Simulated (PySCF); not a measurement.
# FH6NSi2: core binding energies at several levels of theory, part 3 of 3

PySCF 2.14.0. Atoms count from 0.

## 9. X-ray photoelectron lines: SCAN, X2C

The job: settings as JSON, then the geometry in Å.

```
{"job": {"kind": "xps", "basis": "def2-TZVP"}, "charge": 0, "multiplicity": 1}
N     -1.662826     0.273623    -0.504408
Si    -0.518279    -0.493820     0.557096
Si     1.581596     0.181481    -0.236881
F      2.772054    -0.267677     0.789627
H     -2.596738    -0.114146    -0.585582
H     -1.699199     1.286654    -0.543149
H     -0.633557    -0.170392     2.021156
H     -0.702926    -1.969963     0.415547
H      1.629755     1.671840    -0.364094
H      1.880918    -0.417665    -1.571394
```

With the program's defaults for keys left out, this is: delta-SCF UKS SCAN, def2-TZVP on the ionised atom, pcseg-1 elsewhere, spin-free X2C.

The program printed:

```text
ground state, core basis on atom 0 (N), 111 functions
  cycle   1  E = -738.31147971  |g| = 6.62e-01
  cycle   2  E = -738.10356433  |g| = 1.24e+00
  cycle   3  E = -738.39375658  |g| = 6.42e-02
  cycle   4  E = -738.39433254  |g| = 4.31e-02
  cycle   5  E = -738.39466619  |g| = 8.53e-03
  cycle   6  E = -738.39468659  |g| = 1.80e-03
  cycle   7  E = -738.39468454  |g| = 5.66e-04
  cycle   8  E = -738.39468758  |g| = 5.61e-05
  E(ground) = -738.45344403 Eh
hole in N 1s of atom 0
  cycle   1  E = -722.81611244  |g| = 1.80e+00
  cycle   2  E = -722.33754332  |g| = 1.78e+00
  cycle   3  E = -723.42989132  |g| = 4.13e-01
  cycle   4  E = -723.48277298  |g| = 1.75e-01
  cycle   5  E = -723.49230300  |g| = 5.82e-02
  cycle   6  E = -723.49344438  |g| = 7.17e-03
  cycle   7  E = -723.49347911  |g| = 1.92e-03
  cycle   8  E = -723.49348244  |g| = 6.54e-04
  cycle   9  E = -723.49348299  |g| = 2.45e-04
  E(ion) = -723.55115596 Eh   <S^2> = 0.7634   hole on atom = 1.000   binding energy = 405.512 eV
ground state, core basis on atom 1 (Si), 113 functions
  cycle   1  E = -738.40997234  |g| = 4.46e-02
  cycle   2  E = -738.40998784  |g| = 3.32e-02
  cycle   3  E = -738.41013257  |g| = 1.04e-02
  cycle   4  E = -738.41015493  |g| = 2.28e-03
  cycle   5  E = -738.41015723  |g| = 5.41e-04
  cycle   6  E = -738.41015848  |g| = 1.73e-04
  E(ground) = -738.42944068 Eh
hole in Si 1s of atom 1
  cycle   1  E = -669.45620983  |g| = 2.95e+00
  cycle   2  E = -669.58121089  |g| = 1.67e+00
  cycle   3  E = -670.14356517  |g| = 6.31e-01
  cycle   4  E = -670.37050529  |g| = 2.40e-01
  cycle   5  E = -670.38947596  |g| = 1.07e-01
  cycle   6  E = -670.39507746  |g| = 8.52e-03
  cycle   7  E = -670.39507683  |g| = 9.01e-03
  cycle   8  E = -670.39510916  |g| = 1.72e-03
  cycle   9  E = -670.39511049  |g| = 4.08e-04
  E(ion) = -670.42262700 Eh   <S^2> = 0.7520   hole on atom = 1.000   binding energy = 1850.560 eV
hole in Si 2p of atom 1
  cycle   1  E = -734.13122410  |g| = 1.18e+00
  cycle   2  E = -734.01125063  |g| = 1.00e+00
  cycle   3  E = -734.39727414  |g| = 3.09e-01
  cycle   4  E = -734.44404218  |g| = 1.25e-01
  cycle   5  E = -734.44974775  |g| = 3.82e-02
  cycle   6  E = -734.45054340  |g| = 5.42e-03
  cycle   7  E = -734.45054846  |g| = 3.54e-03
  cycle   8  E = -734.45055420  |g| = 5.29e-04
  cycle   9  E = -734.45055374  |g| = 1.46e-04
  E(ion) = -734.48265829 Eh   <S^2> = 0.7514   hole on atom = 1.003   binding energy = 107.397 eV
  2p3/2 = 107.176 eV   2p1/2 = 107.787 eV
ground state, core basis on atom 2 (Si), 113 functions
  cycle   1  E = -738.41282518  |g| = 5.35e-02
  cycle   2  E = -738.41261078  |g| = 5.92e-02
  cycle   3  E = -738.41311296  |g| = 2.03e-02
  cycle   4  E = -738.41317503  |g| = 2.08e-03
  cycle   5  E = -738.41317834  |g| = 7.31e-04
  cycle   6  E = -738.41317811  |g| = 3.57e-04
  E(ground) = -738.43228581 Eh
hole in Si 1s of atom 2
  cycle   1  E = -669.43602482  |g| = 2.95e+00
  cycle   2  E = -667.95057690  |g| = 2.10e+00
  cycle   3  E = -668.14060310  |g| = 1.90e+00
  cycle   4  E = -670.20113211  |g| = 5.37e-01
  cycle   5  E = -670.25280873  |g| = 5.67e-01
  cycle   6  E = -670.36675091  |g| = 4.54e-02
  cycle   7  E = -670.36772271  |g| = 3.27e-02
  cycle   8  E = -670.36832872  |g| = 7.82e-03
  cycle   9  E = -670.36835895  |g| = 1.80e-03
  cycle  10  E = -670.36836186  |g| = 7.61e-04
  cycle  11  E = -670.36836116  |g| = 9.58e-05
  E(ion) = -670.39693641 Eh   <S^2> = 0.7520   hole on atom = 1.000   binding energy = 1851.336 eV
hole in Si 2p of atom 2
  cycle   1  E = -734.11210632  |g| = 1.18e+00
  cycle   2  E = -732.53315736  |g| = 1.54e+00
  cycle   3  E = -734.01435919  |g| = 8.69e-01
  cycle   4  E = -734.38715592  |g| = 2.09e-01
  cycle   5  E = -734.41317292  |g| = 1.64e-01
  cycle   6  E = -734.42286865  |g| = 6.43e-02
  cycle   7  E = -734.42422277  |g| = 1.30e-02
  cycle   8  E = -734.42431518  |g| = 2.85e-03
  cycle   9  E = -734.42431989  |g| = 6.98e-04
  cycle  10  E = -734.42431981  |g| = 2.16e-04
  E(ion) = -734.45695408 Eh   <S^2> = 0.7512   hole on atom = 1.003   binding energy = 108.174 eV
  2p3/2 = 107.899 eV   2p1/2 = 108.515 eV
ground state, core basis on atom 3 (F), 111 functions
  cycle   1  E = -738.42115466  |g| = 7.52e-02
  cycle   2  E = -738.41967091  |g| = 1.25e-01
  cycle   3  E = -738.42183277  |g| = 1.25e-02
  cycle   4  E = -738.42185587  |g| = 3.01e-03
  cycle   5  E = -738.42185989  |g| = 7.92e-04
  cycle   6  E = -738.42185947  |g| = 1.15e-04
  E(ground) = -738.48537245 Eh
hole in F 1s of atom 3
  cycle   1  E = -712.08750884  |g| = 2.46e+00
  cycle   2  E = -711.02532342  |g| = 2.13e+00
  cycle   3  E = -712.38917825  |g| = 1.03e+00
  cycle   4  E = -712.91850461  |g| = 2.93e-01
  cycle   5  E = -712.94918671  |g| = 1.13e-01
  cycle   6  E = -712.95541100  |g| = 2.24e-02
  cycle   7  E = -712.95567764  |g| = 3.96e-03
  cycle   8  E = -712.95568691  |g| = 9.54e-04
  cycle   9  E = -712.95568761  |g| = 3.92e-04
  E(ion) = -713.02638240 Eh   <S^2> = 0.7560   hole on atom = 1.000   binding energy = 692.774 eV
```

Wall time 18 s (1 thread of Arm Neoverse V2, shared host); peak memory 0.51 GiB.

The holes in one table. −ε is the ground-state orbital energy:

| hole | stands for | environment | ΔSCF (eV; 2p as the shell's mean) | −ε (eV) | ⟨S²⟩ |
| --- | --- | --- | --- | --- | --- |
| N1s on N0 | N0 | nitrogen bonded to Si, 2 H | 405.51 | 385.7 | 0.763 |
| Si1s on Si1 | Si1 | silicon bonded to N, Si, 2 H | 1850.56 | 1794.6 | 0.752 |
| Si2p on Si1 | Si1 | silicon bonded to N, Si, 2 H | 107.38 | 96.5 | 0.751 |
| Si1s on Si2 | Si2 | silicon bonded to F, Si, 2 H | 1851.34 | 1795.2 | 0.752 |
| Si2p on Si2 | Si2 | silicon bonded to F, Si, 2 H | 108.10 | 97.0 | 0.751 |
| F1s on F3 | F3 | fluorine bonded to Si | 692.77 | 666.2 | 0.756 |

With the spin-orbit splitting: Si1 2p3/2 107.18, 2p1/2 107.79 eV; Si2 2p3/2 107.90, 2p1/2 108.52 eV. The table gives each 2p level as the mean over the whole 2p shell (two parts 2p3/2, one part 2p1/2), which differs a little from the single hole in the log.

## 10. X-ray photoelectron lines: SCAN, non-relativistic

Same as in step 9 but for these lines:

```diff
@@ -1,2 +1,2 @@
-{"job": {"kind": "xps", "basis": "def2-TZVP"}, "charge": 0, "multiplicity": 1}
+{"job": {"kind": "xps", "x2c": false}, "charge": 0, "multiplicity": 1}
 N     -1.662826     0.273623    -0.504408
```

Level: delta-SCF UKS SCAN, pcX-2 on the ionised atom, pcseg-1 elsewhere, non-relativistic.

The program printed:

```text
ground state, core basis on atom 0 (N), 125 functions
  cycle   1  E = -737.10230434  |g| = 6.57e-01
  cycle   2  E = -736.90060442  |g| = 1.23e+00
  cycle   3  E = -737.18291397  |g| = 6.28e-02
  cycle   4  E = -737.18345017  |g| = 4.24e-02
  cycle   5  E = -737.18375207  |g| = 9.82e-03
  cycle   6  E = -737.18377606  |g| = 2.65e-03
  cycle   7  E = -737.18377637  |g| = 6.72e-04
  cycle   8  E = -737.18377880  |g| = 6.27e-05
  E(ground) = -737.24226712 Eh
hole in N 1s of atom 0
  cycle   1  E = -721.61150944  |g| = 1.85e+00
  cycle   2  E = -721.08769701  |g| = 1.99e+00
  cycle   3  E = -722.26933137  |g| = 3.51e-01
  cycle   4  E = -722.29958298  |g| = 1.74e-01
  cycle   5  E = -722.30885992  |g| = 6.20e-02
  cycle   6  E = -722.31009889  |g| = 9.13e-03
  cycle   7  E = -722.31014532  |g| = 2.12e-03
  cycle   8  E = -722.31014959  |g| = 7.94e-04
  cycle   9  E = -722.31015043  |g| = 2.83e-04
  E(ion) = -722.36776148 Eh   <S^2> = 0.7645   hole on atom = 1.000   binding energy = 404.756 eV
ground state, core basis on atom 1 (Si), 136 functions
  cycle   1  E = -737.20876144  |g| = 2.67e-02
  cycle   2  E = -737.20874687  |g| = 1.96e-02
  cycle   3  E = -737.20880641  |g| = 1.08e-02
  cycle   4  E = -737.20883369  |g| = 2.99e-03
  cycle   5  E = -737.20883474  |g| = 4.52e-04
  E(ground) = -737.22887729 Eh
hole in Si 1s of atom 1
  cycle   1  E = -668.44203562  |g| = 4.32e+00
  cycle   2  E = -668.60023927  |g| = 2.10e+00
  cycle   3  E = -669.16894070  |g| = 7.53e-01
  cycle   4  E = -669.43867125  |g| = 3.57e-01
  cycle   5  E = -669.48747256  |g| = 1.35e-01
  cycle   6  E = -669.49562033  |g| = 2.18e-02
  cycle   7  E = -669.49576455  |g| = 1.15e-02
  cycle   8  E = -669.49580355  |g| = 6.72e-03
  cycle   9  E = -669.49582229  |g| = 6.65e-04
  cycle  10  E = -669.49582256  |g| = 1.83e-04
  E(ion) = -669.52294909 Eh   <S^2> = 0.7523   hole on atom = 1.000   binding energy = 1842.372 eV
hole in Si 2p of atom 1
  cycle   1  E = -732.93376064  |g| = 1.23e+00
  cycle   2  E = -732.81887428  |g| = 1.08e+00
  cycle   3  E = -733.21410375  |g| = 2.88e-01
  cycle   4  E = -733.25074457  |g| = 1.34e-01
  cycle   5  E = -733.25718780  |g| = 4.33e-02
  cycle   6  E = -733.25816565  |g| = 6.20e-03
  cycle   7  E = -733.25816157  |g| = 6.62e-03
  cycle   8  E = -733.25817981  |g| = 6.39e-04
  cycle   9  E = -733.25817970  |g| = 1.77e-04
  E(ion) = -733.28970615 Eh   <S^2> = 0.7517   hole on atom = 1.002   binding energy = 107.190 eV
  2p3/2 = 106.969 eV   2p1/2 = 107.585 eV
ground state, core basis on atom 2 (Si), 136 functions
  cycle   1  E = -737.21196711  |g| = 3.55e-02
  cycle   2  E = -737.21202716  |g| = 2.28e-02
  cycle   3  E = -737.21212650  |g| = 1.08e-02
  cycle   4  E = -737.21214744  |g| = 3.77e-03
  cycle   5  E = -737.21215054  |g| = 5.82e-04
  cycle   6  E = -737.21215008  |g| = 1.82e-04
  E(ground) = -737.23206710 Eh
hole in Si 1s of atom 2
  cycle   1  E = -668.42376052  |g| = 4.32e+00
  cycle   2  E = -666.92856630  |g| = 2.48e+00
  cycle   3  E = -662.32645583  |g| = 3.46e+00
  cycle   4  E = -668.93586066  |g| = 1.01e+00
  cycle   5  E = -669.27890144  |g| = 7.37e-01
  cycle   6  E = -669.46796505  |g| = 7.71e-02
  cycle   7  E = -669.47061167  |g| = 2.31e-02
  cycle   8  E = -669.47091781  |g| = 8.78e-03
  cycle   9  E = -669.47094401  |g| = 5.32e-03
  cycle  10  E = -669.47095875  |g| = 4.93e-04
  E(ion) = -669.49913494 Eh   <S^2> = 0.7523   hole on atom = 1.000   binding energy = 1843.107 eV
hole in Si 2p of atom 2
  cycle   1  E = -732.91595757  |g| = 1.22e+00
  cycle   2  E = -731.31021754  |g| = 1.61e+00
  cycle   3  E = -732.82455508  |g| = 8.72e-01
  cycle   4  E = -733.19877228  |g| = 2.06e-01
  cycle   5  E = -733.22298871  |g| = 1.61e-01
  cycle   6  E = -733.23212982  |g| = 6.21e-02
  cycle   7  E = -733.23336366  |g| = 1.37e-02
  cycle   8  E = -733.23346185  |g| = 3.12e-03
  cycle   9  E = -733.23346725  |g| = 7.61e-04
  cycle  10  E = -733.23346805  |g| = 2.35e-04
  E(ion) = -733.26563557 Eh   <S^2> = 0.7515   hole on atom = 1.002   binding energy = 107.932 eV
  2p3/2 = 107.660 eV   2p1/2 = 108.281 eV
ground state, core basis on atom 3 (F), 125 functions
  cycle   1  E = -737.21060228  |g| = 6.83e-02
  cycle   2  E = -737.21017571  |g| = 7.20e-02
  cycle   3  E = -737.21081177  |g| = 2.88e-02
  cycle   4  E = -737.21091334  |g| = 4.93e-03
  cycle   5  E = -737.21092260  |g| = 4.79e-04
  E(ground) = -737.27486132 Eh
hole in F 1s of atom 3
  cycle   1  E = -710.90311861  |g| = 2.58e+00
  cycle   2  E = -709.81485988  |g| = 2.39e+00
  cycle   3  E = -711.28863918  |g| = 9.77e-01
  cycle   4  E = -711.74373822  |g| = 3.49e-01
  cycle   5  E = -711.79039115  |g| = 1.08e-01
  cycle   6  E = -711.79629251  |g| = 2.21e-02
  cycle   7  E = -711.79660021  |g| = 3.41e-03
  cycle   8  E = -711.79660768  |g| = 1.00e-03
  cycle   9  E = -711.79660864  |g| = 3.46e-04
  E(ion) = -711.86729416 Eh   <S^2> = 0.7566   hole on atom = 1.000   binding energy = 691.375 eV
```

Wall time 19 s (1 thread of Arm Neoverse V2, shared host); peak memory 0.51 GiB.

Binding energies by hole, beside the orbital energy of the ground state; the difference holds orbital relaxation and, for a density functional, its self-interaction error:

| hole | stands for | environment | ΔSCF (eV; 2p as the shell's mean) | −ε (eV) | ⟨S²⟩ |
| --- | --- | --- | --- | --- | --- |
| N1s on N0 | N0 | nitrogen bonded to Si, 2 H | 404.76 | 385.6 | 0.765 |
| Si1s on Si1 | Si1 | silicon bonded to N, Si, 2 H | 1842.37 | 1789.4 | 0.752 |
| Si2p on Si1 | Si1 | silicon bonded to N, Si, 2 H | 107.17 | 96.4 | 0.752 |
| Si1s on Si2 | Si2 | silicon bonded to F, Si, 2 H | 1843.11 | 1790.0 | 0.752 |
| Si2p on Si2 | Si2 | silicon bonded to F, Si, 2 H | 107.87 | 97.0 | 0.751 |
| F1s on F3 | F3 | fluorine bonded to Si | 691.38 | 665.5 | 0.757 |

With the spin-orbit splitting: Si1 2p3/2 106.97, 2p1/2 107.59 eV; Si2 2p3/2 107.66, 2p1/2 108.28 eV. The table gives each 2p level as the mean over the whole 2p shell (two parts 2p3/2, one part 2p1/2), which differs a little from the single hole in the log.

## 11. Summary of results

What follows sums up all 3 parts.

```
                                           quantity                        value
                                        point group                           C1
               rotational constants (main isotopes)        11.01, 1.99, 1.77 GHz
                  Si1s binding energies, SCAN/pcX-2  Si2 1847.45, Si1 1846.72 eV
                  Si2p binding energies, SCAN/pcX-2    Si2 107.82, Si1 107.13 eV
                   N1s binding energies, SCAN/pcX-2                 N0 404.96 eV
                   F1s binding energies, SCAN/pcX-2                 F3 692.01 eV
                 Si1s binding energies, B3LYP/pcX-2  Si2 1846.11, Si1 1845.38 eV
                 Si2p binding energies, B3LYP/pcX-2    Si2 107.79, Si1 107.11 eV
                  N1s binding energies, B3LYP/pcX-2                 N0 404.88 eV
                  F1s binding energies, B3LYP/pcX-2                 F3 691.70 eV
                  Si1s binding energies, PBE0/pcX-2  Si2 1845.29, Si1 1844.55 eV
                  Si2p binding energies, PBE0/pcX-2    Si2 107.48, Si1 106.79 eV
                   N1s binding energies, PBE0/pcX-2                 N0 404.41 eV
                   F1s binding energies, PBE0/pcX-2                 F3 691.07 eV
                   Si1s binding energies, PBE/pcX-2  Si2 1844.07, Si1 1843.37 eV
                   Si2p binding energies, PBE/pcX-2    Si2 107.09, Si1 106.43 eV
                    N1s binding energies, PBE/pcX-2                 N0 404.07 eV
                    F1s binding energies, PBE/pcX-2                 F3 690.83 eV
                    Si1s binding energies, HF/pcX-2  Si2 1848.49, Si1 1847.68 eV
                    Si2p binding energies, HF/pcX-2    Si2 107.37, Si1 106.64 eV
                     N1s binding energies, HF/pcX-2                 N0 404.59 eV
                     F1s binding energies, HF/pcX-2                 F3 691.18 eV
                  Si1s binding energies, SCAN/pcX-1  Si2 1847.53, Si1 1846.80 eV
                  Si2p binding energies, SCAN/pcX-1    Si2 108.01, Si1 107.32 eV
                   N1s binding energies, SCAN/pcX-1                 N0 404.98 eV
                   F1s binding energies, SCAN/pcX-1                 F3 692.20 eV
              Si1s binding energies, SCAN/def2-TZVP  Si2 1851.34, Si1 1850.56 eV
              Si2p binding energies, SCAN/def2-TZVP    Si2 108.10, Si1 107.38 eV
               N1s binding energies, SCAN/def2-TZVP                 N0 405.51 eV
               F1s binding energies, SCAN/def2-TZVP                 F3 692.77 eV
Si1s binding energies, SCAN/pcX-2, non-relativistic  Si2 1843.11, Si1 1842.37 eV
Si2p binding energies, SCAN/pcX-2, non-relativistic    Si2 107.87, Si1 107.17 eV
 N1s binding energies, SCAN/pcX-2, non-relativistic                 N0 404.76 eV
 F1s binding energies, SCAN/pcX-2, non-relativistic                 F3 691.38 eV
```

What this shows: Single values in the summary come from the first sound run of each kind (SCAN/pcX-2), which need not be the best level. The start of the PBE0/def2-SVP relaxation was shaken at random by about 0.01 Å, so part of the energy gained, and of the first lengths quoted, undoes that. At SCAN/pcX-2: Si2 (silicon bonded to F, Si, 2 H) binds its Si1s electron 0.73 eV more tightly than Si1 (silicon bonded to N, Si, 2 H). At SCAN/pcX-2: The Si2p levels kept as sound span 0.69 eV, from Si1 (silicon bonded to N, Si, 2 H) up to Si2 (silicon bonded to F, Si, 2 H). At B3LYP/pcX-2: The Si1s levels kept as sound span 0.73 eV, from Si1 (silicon bonded to N, Si, 2 H) up to Si2 (silicon bonded to F, Si, 2 H). At PBE0/pcX-2: Si2 (silicon bonded to F, Si, 2 H) binds its Si1s electron 0.74 eV more tightly than Si1 (silicon bonded to N, Si, 2 H). At PBE/pcX-2: Si2 (silicon bonded to F, Si, 2 H) binds its Si2p electron 0.66 eV more tightly than Si1 (silicon bonded to N, Si, 2 H). At HF/pcX-2: Si2 (silicon bonded to F, Si, 2 H) binds its Si1s electron 0.80 eV more tightly than Si1 (silicon bonded to N, Si, 2 H). At SCAN/def2-TZVP: Si2 (silicon bonded to F, Si, 2 H) binds its Si1s electron 0.78 eV more tightly than Si1 (silicon bonded to N, Si, 2 H).
